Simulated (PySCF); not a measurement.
# CH₄BrClSi: core binding energies at several levels of theory, part 2 of 3

PySCF 2.14.0. Atoms count from 0.

### Step 6. X-ray photoelectron lines: PBE, X2C

Job settings and geometry (Å):

```
{"job": {"kind": "xps", "xc": "PBE"}, "charge": 0, "multiplicity": 1}
Si    -0.021360    -0.250405     0.231912
C      1.851494     0.055003     0.069059
Cl     2.737988    -1.083005     1.106742
Br     2.240876     1.908543     0.517735
H     -0.401645    -0.040287     1.654675
H     -0.302379    -1.654308    -0.188544
H     -0.736956     0.703011    -0.664354
H      2.222537    -0.083289    -0.954679
```

Level: delta-SCF UKS PBE, pcX-2 on the ionised atom, pcseg-1 elsewhere, spin-free X2C.

The log of the run:

```text
ground state, core basis on atom 0 (Si), 139 functions
  cycle   1  E = -3389.93121271  |g| = 2.24e-01
  cycle   2  E = -3389.91664337  |g| = 3.27e-01
  cycle   3  E = -3389.94264803  |g| = 1.09e-01
  cycle   4  E = -3389.94574342  |g| = 2.05e-02
  cycle   5  E = -3389.94585444  |g| = 6.08e-03
  cycle   6  E = -3389.94587203  |g| = 1.78e-03
  cycle   7  E = -3389.94587024  |g| = 3.70e-04
  E(ground) = -3389.95008762 Eh
hole in Si 1s of atom 0
  cycle   1  E = -3321.10424118  |g| = 4.42e+00
  cycle   2  E = -3319.12828438  |g| = 2.90e+00
  cycle   3  E = -3318.60914102  |g| = 1.78e+00
  cycle   4  E = -3321.77312667  |g| = 7.55e-01
  cycle   5  E = -3322.06905943  |g| = 4.77e-01
  cycle   6  E = -3322.14590413  |g| = 2.88e-01
  cycle   7  E = -3322.18862406  |g| = 6.16e-02
  cycle   8  E = -3322.19075671  |g| = 2.25e-02
  cycle   9  E = -3322.19108927  |g| = 5.21e-03
  cycle  10  E = -3322.19110650  |g| = 1.41e-03
  cycle  11  E = -3322.19110841  |g| = 2.66e-04
  E(ion) = -3322.19537010 Eh   <S^2> = 0.7515   hole on atom = 1.000   binding energy = 1843.700 eV
hole in Si 2p of atom 0
  cycle   1  E = -3385.68967074  |g| = 1.23e+00
  cycle   2  E = -3384.77461165  |g| = 1.60e+00
  cycle   3  E = -3385.84911018  |g| = 4.97e-01
  cycle   4  E = -3385.98361030  |g| = 2.61e-01
  cycle   5  E = -3386.00613444  |g| = 1.56e-01
  cycle   6  E = -3386.01961860  |g| = 2.04e-02
  cycle   7  E = -3386.01982679  |g| = 7.92e-03
  cycle   8  E = -3386.01986955  |g| = 2.70e-03
  cycle   9  E = -3386.01987462  |g| = 5.29e-04
  cycle  10  E = -3386.01987393  |g| = 1.31e-04
  E(ion) = -3386.02411353 Eh   <S^2> = 0.7521   hole on atom = 1.002   binding energy = 106.831 eV
  2p3/2 = 106.602 eV   2p1/2 = 107.225 eV
ground state, core basis on atom 1 (C), 128 functions
  cycle   1  E = -3389.88383179  |g| = 7.81e-02
  cycle   2  E = -3389.88278586  |g| = 7.06e-02
  cycle   3  E = -3389.88324392  |g| = 5.91e-02
  cycle   4  E = -3389.88415290  |g| = 6.44e-03
  cycle   5  E = -3389.88416703  |g| = 6.57e-04
  cycle   6  E = -3389.88416738  |g| = 2.06e-04
  E(ground) = -3389.88821077 Eh
hole in C 1s of atom 1
  cycle   1  E = -3378.56397993  |g| = 1.53e+00
  cycle   2  E = -3375.83897740  |g| = 2.75e+00
  cycle   3  E = -3378.92777554  |g| = 5.81e-01
  cycle   4  E = -3378.85323267  |g| = 6.32e-01
  cycle   5  E = -3379.14036736  |g| = 1.38e-01
  cycle   6  E = -3379.14784492  |g| = 7.56e-02
  cycle   7  E = -3379.15106792  |g| = 8.48e-03
  cycle   8  E = -3379.15112166  |g| = 2.63e-03
  cycle   9  E = -3379.15112792  |g| = 7.09e-04
  cycle  10  E = -3379.15112828  |g| = 1.88e-04
  E(ion) = -3379.15514638 Eh   <S^2> = 0.7684   hole on atom = 1.000   binding energy = 292.062 eV
ground state, core basis on atom 2 (Cl), 139 functions
  cycle   1  E = -3390.06761774  |g| = 4.15e-01
  cycle   2  E = -3390.06708426  |g| = 7.83e-02
  cycle   3  E = -3390.06420675  |g| = 1.26e-01
  cycle   4  E = -3390.06795288  |g| = 2.52e-02
  cycle   5  E = -3390.06810245  |g| = 5.07e-03
  cycle   6  E = -3390.06810928  |g| = 1.11e-03
  cycle   7  E = -3390.06810841  |g| = 9.25e-05
  E(ground) = -3390.07220205 Eh
hole in Cl 1s of atom 2
  cycle   1  E = -3285.00975319  |g| = 5.56e+00
  cycle   2  E = -3283.96199853  |g| = 2.74e+00
  cycle   3  E = -3283.35683901  |g| = 2.17e+00
  cycle   4  E = -3286.23321648  |g| = 2.61e-01
  cycle   5  E = -3286.15416430  |g| = 4.86e-01
  cycle   6  E = -3286.27123171  |g| = 4.15e-02
  cycle   7  E = -3286.27228874  |g| = 1.15e-02
  cycle   8  E = -3286.27238371  |g| = 1.78e-03
  cycle   9  E = -3286.27238452  |g| = 6.10e-04
  cycle  10  E = -3286.27238375  |g| = 1.32e-04
  E(ion) = -3286.27640678 Eh   <S^2> = 0.7511   hole on atom = 1.000   binding energy = 2824.427 eV
hole in Cl 2p of atom 2
  cycle   1  E = -3382.02664764  |g| = 1.67e+00
  cycle   2  E = -3380.59670912  |g| = 1.90e+00
  cycle   3  E = -3381.94528442  |g| = 8.91e-01
  cycle   4  E = -3382.46442362  |g| = 2.48e-01
  cycle   5  E = -3382.47768309  |g| = 1.96e-01
  cycle   6  E = -3382.49739770  |g| = 2.72e-02
  cycle   7  E = -3382.49776073  |g| = 7.57e-03
  cycle   8  E = -3382.49779737  |g| = 1.47e-03
  cycle   9  E = -3382.49780152  |g| = 5.21e-04
  cycle  10  E = -3382.49779984  |g| = 8.55e-05
  E(ion) = -3382.50185875 Eh   <S^2> = 0.7523   hole on atom = 1.001   binding energy = 206.000 eV
  2p3/2 = 205.239 eV   2p1/2 = 206.912 eV
```

Wall time 12 s (1 thread of Arm Neoverse V1, shared host); peak memory 0.52 GiB.

The holes in one table. −ε is the ground-state orbital energy:

```
       hole  stands for                        environment  ΔSCF (eV; 2p as the shell's mean)  −ε (eV)   ⟨S²⟩
Si1s on Si0         Si0           silicon bonded to C, 3 H                            1843.70   1784.0  0.752
Si2p on Si0         Si0           silicon bonded to C, 3 H                             106.81     94.5  0.752
  C1s on C1          C1  sp3 CH bonded to Br and Cl and Si                             292.06    272.2  0.768
Cl1s on Cl2         Cl2               chlorine bonded to C                            2824.43   2748.9  0.751
Cl2p on Cl2         Cl2               chlorine bonded to C                             205.80    190.6  0.752
```

With the spin-orbit splitting: Si0 2p3/2 106.60, 2p1/2 107.23 eV; Cl2 2p3/2 205.24, 2p1/2 206.91 eV. The table gives each 2p level as the mean over the whole 2p shell (two parts 2p3/2, one part 2p1/2), which differs a little from the single hole in the log.

### Step 7. X-ray photoelectron lines: HF, X2C

The job, as its differences from that of step 6:

```diff
@@ -1,2 +1,2 @@
-{"job": {"kind": "xps", "xc": "PBE"}, "charge": 0, "multiplicity": 1}
+{"job": {"kind": "xps", "xc": "HF"}, "charge": 0, "multiplicity": 1}
 Si    -0.021360    -0.250405     0.231912
```

Level: delta-SCF UKS HF, pcX-2 on the ionised atom, pcseg-1 elsewhere, spin-free X2C.

The log of the run:

```text
ground state, core basis on atom 0 (Si), 139 functions
  cycle   1  E = -3387.22983076  |g| = 5.61e-01
  cycle   2  E = -3387.29327423  |g| = 4.34e-01
  cycle   3  E = -3387.34093474  |g| = 4.72e-02
  cycle   4  E = -3387.34250174  |g| = 1.09e-02
  cycle   5  E = -3387.34257394  |g| = 3.49e-03
  cycle   6  E = -3387.34258378  |g| = 1.20e-03
  cycle   7  E = -3387.34258511  |g| = 2.77e-04
  E(ground) = -3387.34258511 Eh
hole in Si 1s of atom 0
  cycle   1  E = -3318.37679676  |g| = 4.32e+00
  cycle   2  E = -3319.32665821  |g| = 1.00e+00
  cycle   3  E = -3319.42477970  |g| = 8.40e-02
  cycle   4  E = -3319.42688302  |g| = 2.33e-02
  cycle   5  E = -3319.42718095  |g| = 7.97e-03
  cycle   6  E = -3319.42723948  |g| = 3.60e-03
  cycle   7  E = -3319.42726124  |g| = 1.82e-03
  cycle   8  E = -3319.42727100  |g| = 8.07e-04
  cycle   9  E = -3319.42727315  |g| = 3.28e-04
  E(ion) = -3319.42727315 Eh   <S^2> = 0.7551   hole on atom = 1.000   binding energy = 1848.070 eV
hole in Si 2p of atom 0
  cycle   1  E = -3383.08856430  |g| = 1.20e+00
  cycle   2  E = -3383.37688264  |g| = 3.96e-01
  cycle   3  E = -3383.40644355  |g| = 3.79e-02
  cycle   4  E = -3383.40717278  |g| = 2.03e-02
  cycle   5  E = -3383.40745533  |g| = 7.53e-03
  cycle   6  E = -3383.40754442  |g| = 4.05e-03
  cycle   7  E = -3383.40758366  |g| = 1.71e-03
  cycle   8  E = -3383.40759202  |g| = 6.38e-04
  cycle   9  E = -3383.40759313  |g| = 2.16e-04
  E(ion) = -3383.40759313 Eh   <S^2> = 0.7610   hole on atom = 1.002   binding energy = 107.077 eV
  2p3/2 = 106.882 eV   2p1/2 = 107.476 eV
ground state, core basis on atom 1 (C), 128 functions
  cycle   1  E = -3387.28528238  |g| = 3.75e-02
  cycle   2  E = -3387.28553673  |g| = 1.12e-02
  cycle   3  E = -3387.28556474  |g| = 5.99e-03
  cycle   4  E = -3387.28557482  |g| = 6.11e-04
  cycle   5  E = -3387.28557508  |g| = 1.78e-04
  E(ground) = -3387.28557508 Eh
hole in C 1s of atom 1
  cycle   1  E = -3375.92721920  |g| = 1.50e+00
  cycle   2  E = -3376.06899260  |g| = 1.10e+00
  cycle   3  E = -3376.50386180  |g| = 1.72e-01
  cycle   4  E = -3376.51870185  |g| = 3.59e-02
  cycle   5  E = -3376.52013086  |g| = 2.03e-02
  cycle   6  E = -3376.52136315  |g| = 1.39e-02
  cycle   7  E = -3376.52243085  |g| = 6.94e-03
  cycle   8  E = -3376.52273020  |g| = 3.37e-03
  cycle   9  E = -3376.52282999  |g| = 3.52e-03
  cycle  10  E = -3376.52284420  |g| = 3.69e-03
  cycle  11  E = -3376.52273681  |g| = 2.57e-03
  cycle  12  E = -3376.52273169  |g| = 1.72e-03
  cycle  13  E = -3376.52273344  |g| = 7.73e-04
  cycle  14  E = -3376.52273367  |g| = 3.60e-04
  E(ion) = -3376.52273367 Eh   <S^2> = 0.8792   hole on atom = 1.000   binding energy = 292.872 eV
ground state, core basis on atom 2 (Cl), 139 functions
  cycle   1  E = -3387.46090240  |g| = 1.18e-01
  cycle   2  E = -3387.46116521  |g| = 1.54e-02
  cycle   3  E = -3387.46119279  |g| = 7.45e-03
  cycle   4  E = -3387.46120607  |g| = 1.65e-03
  cycle   5  E = -3387.46120712  |g| = 5.17e-04
  cycle   6  E = -3387.46120732  |g| = 1.33e-04
  E(ground) = -3387.46120732 Eh
hole in Cl 1s of atom 2
  cycle   1  E = -3282.23564830  |g| = 5.42e+00
  cycle   2  E = -3283.32728818  |g| = 1.16e+00
  cycle   3  E = -3283.45698111  |g| = 1.20e-01
  cycle   4  E = -3283.46058540  |g| = 1.97e-02
  cycle   5  E = -3283.46078501  |g| = 5.02e-03
  cycle   6  E = -3283.46081988  |g| = 2.15e-03
  cycle   7  E = -3283.46082598  |g| = 1.07e-03
  cycle   8  E = -3283.46082761  |g| = 4.39e-04
  E(ion) = -3283.46082761 Eh   <S^2> = 0.7530   hole on atom = 1.000   binding energy = 2829.994 eV
hole in Cl 2p of atom 2
  cycle   1  E = -3379.41778590  |g| = 1.63e+00
  cycle   2  E = -3379.81736848  |g| = 5.73e-01
  cycle   3  E = -3379.87445680  |g| = 3.48e-02
  cycle   4  E = -3379.87541933  |g| = 1.43e-02
  cycle   5  E = -3379.87565226  |g| = 7.16e-03
  cycle   6  E = -3379.87575272  |g| = 3.36e-03
  cycle   7  E = -3379.87577352  |g| = 1.79e-03
  cycle   8  E = -3379.87578088  |g| = 7.44e-04
  cycle   9  E = -3379.87578244  |g| = 2.48e-04
  E(ion) = -3379.87578244 Eh   <S^2> = 0.7653   hole on atom = 1.001   binding energy = 206.410 eV
  2p3/2 = 205.846 eV   2p1/2 = 207.451 eV
```

It took 19 s on 1 thread of Arm Neoverse V1, shared host; peak memory 0.52 GiB.

The holes in one table. −ε is the ground-state orbital energy:

```
       hole  stands for                        environment  ΔSCF (eV; 2p as the shell's mean)  −ε (eV)   ⟨S²⟩
Si1s on Si0         Si0           silicon bonded to C, 3 H                            1848.07   1876.7  0.755
Si2p on Si0         Si0           silicon bonded to C, 3 H                             107.08    115.8  0.761
  C1s on C1          C1  sp3 CH bonded to Br and Cl and Si                  292.87 (doubtful)    309.1  0.879
Cl1s on Cl2         Cl2               chlorine bonded to C                            2829.99   2863.3  0.753
Cl2p on Cl2         Cl2               chlorine bonded to C                             206.38    218.8  0.765
```

Doubtful: the ion did not converge, its hole moved, or its ⟨S²⟩ is well above 0.75.

With the spin-orbit splitting: Si0 2p3/2 106.88, 2p1/2 107.48 eV; Cl2 2p3/2 205.85, 2p1/2 207.45 eV. The table gives each 2p level as the mean over the whole 2p shell (two parts 2p3/2, one part 2p1/2), which differs a little from the single hole in the log.

### Step 8. X-ray photoelectron lines: SCAN, X2C

The job, as its differences from that of step 7:

```diff
@@ -1,2 +1,2 @@
-{"job": {"kind": "xps", "xc": "HF"}, "charge": 0, "multiplicity": 1}
+{"job": {"kind": "xps", "basis": "pcX-1"}, "charge": 0, "multiplicity": 1}
 Si    -0.021360    -0.250405     0.231912
```

With the program's defaults for keys left out, this is: delta-SCF UKS SCAN, pcX-1 on the ionised atom, pcseg-1 elsewhere, spin-free X2C.

The log of the run:

```text
ground state, core basis on atom 0 (Si), 119 functions
  cycle   1  E = -3390.72203724  |g| = 2.08e-01
  cycle   2  E = -3390.71281377  |g| = 2.78e-01
  cycle   3  E = -3390.73282356  |g| = 8.07e-02
  cycle   4  E = -3390.73453940  |g| = 1.88e-02
  cycle   5  E = -3390.73463934  |g| = 4.49e-03
  cycle   6  E = -3390.73463885  |g| = 1.20e-03
  cycle   7  E = -3390.73463981  |g| = 3.22e-04
  E(ground) = -3390.87189112 Eh
hole in Si 1s of atom 0
  cycle   1  E = -3321.78735498  |g| = 4.35e+00
  cycle   2  E = -3321.85928220  |g| = 2.11e+00
  cycle   3  E = -3322.47214366  |g| = 7.58e-01
  cycle   4  E = -3322.76306890  |g| = 3.82e-01
  cycle   5  E = -3322.82557000  |g| = 1.87e-01
  cycle   6  E = -3322.84493749  |g| = 2.68e-02
  cycle   7  E = -3322.84531232  |g| = 7.91e-03
  cycle   8  E = -3322.84534766  |g| = 2.25e-03
  cycle   9  E = -3322.84535055  |g| = 1.07e-03
  cycle  10  E = -3322.84535041  |g| = 2.16e-04
  E(ion) = -3322.99009854 Eh   <S^2> = 0.7524   hole on atom = 1.000   binding energy = 1847.158 eV
hole in Si 2p of atom 0
  cycle   1  E = -3386.44282074  |g| = 1.23e+00
  cycle   2  E = -3386.29742052  |g| = 1.08e+00
  cycle   3  E = -3386.71188768  |g| = 2.83e-01
  cycle   4  E = -3386.75216617  |g| = 1.54e-01
  cycle   5  E = -3386.76299157  |g| = 6.07e-02
  cycle   6  E = -3386.76512723  |g| = 6.70e-03
  cycle   7  E = -3386.76515430  |g| = 2.32e-03
  cycle   8  E = -3386.76515737  |g| = 8.41e-04
  cycle   9  E = -3386.76515820  |g| = 4.07e-04
  E(ion) = -3386.91295817 Eh   <S^2> = 0.7526   hole on atom = 1.002   binding energy = 107.728 eV
  2p3/2 = 107.502 eV   2p1/2 = 108.123 eV
ground state, core basis on atom 1 (C), 107 functions
  cycle   1  E = -3390.63603553  |g| = 4.97e-02
  cycle   2  E = -3390.63572155  |g| = 6.02e-02
  cycle   3  E = -3390.63658157  |g| = 1.86e-02
  cycle   4  E = -3390.63668163  |g| = 3.28e-03
  cycle   5  E = -3390.63668490  |g| = 7.26e-04
  cycle   6  E = -3390.63668478  |g| = 6.05e-05
  E(ground) = -3390.81537454 Eh
hole in C 1s of atom 1
  cycle   1  E = -3379.28114258  |g| = 1.51e+00
  cycle   2  E = -3377.62027182  |g| = 2.32e+00
  cycle   3  E = -3379.72953335  |g| = 5.38e-01
  cycle   4  E = -3379.84569862  |g| = 2.25e-01
  cycle   5  E = -3379.87268673  |g| = 3.25e-02
  cycle   6  E = -3379.87324362  |g| = 1.22e-02
  cycle   7  E = -3379.87334656  |g| = 5.62e-03
  cycle   8  E = -3379.87338242  |g| = 1.97e-03
  cycle   9  E = -3379.87338753  |g| = 1.05e-03
  cycle  10  E = -3379.87338748  |g| = 3.12e-04
  E(ion) = -3380.04641760 Eh   <S^2> = 0.7848   hole on atom = 1.000   binding energy = 293.038 eV
ground state, core basis on atom 2 (Cl), 119 functions
  cycle   1  E = -3390.81591536  |g| = 3.16e-01
  cycle   2  E = -3390.81565685  |g| = 5.56e-02
  cycle   3  E = -3390.81429987  |g| = 8.45e-02
  cycle   4  E = -3390.81624051  |g| = 1.22e-02
  cycle   5  E = -3390.81627221  |g| = 2.81e-03
  cycle   6  E = -3390.81627062  |g| = 4.16e-04
  E(ground) = -3390.98230897 Eh
hole in Cl 1s of atom 2
  cycle   1  E = -3285.60133774  |g| = 5.47e+00
  cycle   2  E = -3285.58337082  |g| = 2.30e+00
  cycle   3  E = -3285.91791021  |g| = 1.22e+00
  cycle   4  E = -3286.74795071  |g| = 4.22e-01
  cycle   5  E = -3286.81385554  |g| = 2.48e-01
  cycle   6  E = -3286.84600151  |g| = 4.82e-02
  cycle   7  E = -3286.84728499  |g| = 9.70e-03
  cycle   8  E = -3286.84735493  |g| = 2.20e-03
  cycle   9  E = -3286.84735711  |g| = 6.76e-04
  cycle  10  E = -3286.84735726  |g| = 2.65e-04
  E(ion) = -3287.02046454 Eh   <S^2> = 0.7529   hole on atom = 1.000   binding energy = 2828.946 eV
hole in Cl 2p of atom 2
  cycle   1  E = -3382.73458591  |g| = 1.70e+00
  cycle   2  E = -3382.29897938  |g| = 1.48e+00
  cycle   3  E = -3382.88407980  |g| = 6.77e-01
  cycle   4  E = -3383.17738466  |g| = 2.01e-01
  cycle   5  E = -3383.19367355  |g| = 9.94e-02
  cycle   6  E = -3383.19911610  |g| = 1.32e-02
  cycle   7  E = -3383.19920458  |g| = 3.34e-03
  cycle   8  E = -3383.19921471  |g| = 8.99e-04
  cycle   9  E = -3383.19921650  |g| = 2.59e-04
  E(ion) = -3383.37304353 Eh   <S^2> = 0.7521   hole on atom = 1.001   binding energy = 207.059 eV
  2p3/2 = 206.441 eV   2p1/2 = 208.085 eV
```

Run time: 14 s. Hardware: 1 thread of Arm Neoverse V1, shared host; peak memory 0.52 GiB.

The holes in one table. −ε is the ground-state orbital energy:

```
       hole  stands for                        environment  ΔSCF (eV; 2p as the shell's mean)  −ε (eV)   ⟨S²⟩
Si1s on Si0         Si0           silicon bonded to C, 3 H                            1847.16   1794.0  0.752
Si2p on Si0         Si0           silicon bonded to C, 3 H                             107.71     96.8  0.753
  C1s on C1          C1  sp3 CH bonded to Br and Cl and Si                             293.04    276.6  0.785
Cl1s on Cl2         Cl2               chlorine bonded to C                            2828.95   2764.1  0.753
Cl2p on Cl2         Cl2               chlorine bonded to C                             206.99    193.8  0.752
```

With the spin-orbit splitting: Si0 2p3/2 107.50, 2p1/2 108.12 eV; Cl2 2p3/2 206.44, 2p1/2 208.08 eV. The table gives each 2p level as the mean over the whole 2p shell (two parts 2p3/2, one part 2p1/2), which differs a little from the single hole in the log.

### Step 9. Core-electron binding energies: SCAN, X2C

The job, as its differences from that of step 8:

```diff
@@ -1,2 +1,2 @@
-{"job": {"kind": "xps", "basis": "pcX-1"}, "charge": 0, "multiplicity": 1}
+{"job": {"kind": "xps", "basis": "def2-TZVP"}, "charge": 0, "multiplicity": 1}
 Si    -0.021360    -0.250405     0.231912
```

Method: delta-SCF UKS SCAN, def2-TZVP on the ionised atom, pcseg-1 elsewhere, spin-free X2C.

The log of the run:

```text
ground state, core basis on atom 0 (Si), 116 functions
  cycle   1  E = -3390.66981965  |g| = 2.03e-01
  cycle   2  E = -3390.66251241  |g| = 2.62e-01
  cycle   3  E = -3390.67989929  |g| = 8.31e-02
  cycle   4  E = -3390.68174384  |g| = 1.70e-02
  cycle   5  E = -3390.68182217  |g| = 4.53e-03
  cycle   6  E = -3390.68182753  |g| = 1.16e-03
  cycle   7  E = -3390.68183181  |g| = 3.44e-04
  E(ground) = -3390.82008476 Eh
hole in Si 1s of atom 0
  cycle   1  E = -3321.71553227  |g| = 2.95e+00
  cycle   2  E = -3321.55285668  |g| = 1.80e+00
  cycle   3  E = -3322.27597530  |g| = 7.17e-01
  cycle   4  E = -3322.60299653  |g| = 3.03e-01
  cycle   5  E = -3322.63227696  |g| = 1.91e-01
  cycle   6  E = -3322.65339867  |g| = 1.66e-02
  cycle   7  E = -3322.65354236  |g| = 5.96e-03
  cycle   8  E = -3322.65356147  |g| = 1.16e-03
  cycle   9  E = -3322.65356247  |g| = 7.11e-04
  cycle  10  E = -3322.65356331  |g| = 3.16e-04
  E(ion) = -3322.79892864 Eh   <S^2> = 0.7523   hole on atom = 1.000   binding energy = 1850.950 eV
hole in Si 2p of atom 0
  cycle   1  E = -3386.38947519  |g| = 1.18e+00
  cycle   2  E = -3386.16873308  |g| = 1.06e+00
  cycle   3  E = -3386.63163397  |g| = 3.32e-01
  cycle   4  E = -3386.69405772  |g| = 1.58e-01
  cycle   5  E = -3386.70493130  |g| = 6.85e-02
  cycle   6  E = -3386.70764284  |g| = 8.51e-03
  cycle   7  E = -3386.70768348  |g| = 1.92e-03
  cycle   8  E = -3386.70768819  |g| = 7.72e-04
  cycle   9  E = -3386.70769001  |g| = 3.99e-04
  E(ion) = -3386.85733176 Eh   <S^2> = 0.7524   hole on atom = 1.003   binding energy = 107.832 eV
  2p3/2 = 107.614 eV   2p1/2 = 108.225 eV
ground state, core basis on atom 1 (C), 114 functions
  cycle   1  E = -3390.66288738  |g| = 2.66e-02
  cycle   2  E = -3390.66291117  |g| = 2.46e-02
  cycle   3  E = -3390.66307603  |g| = 1.15e-02
  cycle   4  E = -3390.66310718  |g| = 1.75e-03
  cycle   5  E = -3390.66310776  |g| = 4.12e-04
  E(ground) = -3390.84184033 Eh
hole in C 1s of atom 1
  cycle   1  E = -3379.30570491  |g| = 1.48e+00
  cycle   2  E = -3377.63118564  |g| = 2.21e+00
  cycle   3  E = -3379.68922922  |g| = 6.11e-01
  cycle   4  E = -3379.86060097  |g| = 1.99e-01
  cycle   5  E = -3379.88248837  |g| = 3.85e-02
  cycle   6  E = -3379.88324798  |g| = 1.28e-02
  cycle   7  E = -3379.88335502  |g| = 6.27e-03
  cycle   8  E = -3379.88339667  |g| = 2.45e-03
  cycle   9  E = -3379.88340404  |g| = 1.40e-03
  cycle  10  E = -3379.88340435  |g| = 4.25e-04
  E(ion) = -3380.05638810 Eh   <S^2> = 0.7842   hole on atom = 1.000   binding energy = 293.487 eV
ground state, core basis on atom 2 (Cl), 116 functions
  cycle   1  E = -3390.66638630  |g| = 4.00e-02
  cycle   2  E = -3390.66637027  |g| = 2.91e-02
  cycle   3  E = -3390.66650934  |g| = 1.34e-02
  cycle   4  E = -3390.66655031  |g| = 4.32e-03
  cycle   5  E = -3390.66655603  |g| = 3.95e-04
  E(ground) = -3390.83177732 Eh
hole in Cl 1s of atom 2
  cycle   1  E = -3285.44051831  |g| = 3.72e+00
  cycle   2  E = -3284.71519931  |g| = 2.08e+00
  cycle   3  E = -3285.34602850  |g| = 1.32e+00
  cycle   4  E = -3286.52978368  |g| = 1.47e-01
  cycle   5  E = -3286.52436977  |g| = 1.76e-01
  cycle   6  E = -3286.54119482  |g| = 3.17e-02
  cycle   7  E = -3286.54171556  |g| = 6.62e-03
  cycle   8  E = -3286.54174280  |g| = 1.53e-03
  cycle   9  E = -3286.54174716  |g| = 6.40e-04
  cycle  10  E = -3286.54174519  |g| = 1.92e-04
  E(ion) = -3286.71714342 Eh   <S^2> = 0.7526   hole on atom = 1.000   binding energy = 2833.103 eV
hole in Cl 2p of atom 2
  cycle   1  E = -3382.57463664  |g| = 1.62e+00
  cycle   2  E = -3381.50673381  |g| = 1.63e+00
  cycle   3  E = -3382.59047090  |g| = 7.84e-01
  cycle   4  E = -3383.00520042  |g| = 2.21e-01
  cycle   5  E = -3383.01861055  |g| = 1.61e-01
  cycle   6  E = -3383.03240829  |g| = 2.10e-02
  cycle   7  E = -3383.03262380  |g| = 6.00e-03
  cycle   8  E = -3383.03264997  |g| = 1.58e-03
  cycle   9  E = -3383.03264822  |g| = 5.63e-04
  cycle  10  E = -3383.03265137  |g| = 1.68e-04
  E(ion) = -3383.20605237 Eh   <S^2> = 0.7518   hole on atom = 1.001   binding energy = 207.507 eV
  2p3/2 = 206.904 eV   2p1/2 = 208.527 eV
```

Run time: 16 s. Hardware: 1 thread of Arm Neoverse V1, shared host; peak memory 0.52 GiB.

The holes in one table. −ε is the ground-state orbital energy:

```
       hole  stands for                        environment  ΔSCF (eV; 2p as the shell's mean)  −ε (eV)   ⟨S²⟩
Si1s on Si0         Si0           silicon bonded to C, 3 H                            1850.95   1794.9  0.752
Si2p on Si0         Si0           silicon bonded to C, 3 H                             107.82     96.9  0.752
  C1s on C1          C1  sp3 CH bonded to Br and Cl and Si                             293.49    276.7  0.784
Cl1s on Cl2         Cl2               chlorine bonded to C                            2833.10   2764.8  0.753
Cl2p on Cl2         Cl2               chlorine bonded to C                             207.45    194.1  0.752
```

With the spin-orbit splitting: Si0 2p3/2 107.61, 2p1/2 108.22 eV; Cl2 2p3/2 206.90, 2p1/2 208.53 eV. The table gives each 2p level as the mean over the whole 2p shell (two parts 2p3/2, one part 2p1/2), which differs a little from the single hole in the log.

(Part 2 of 3 ends here.)
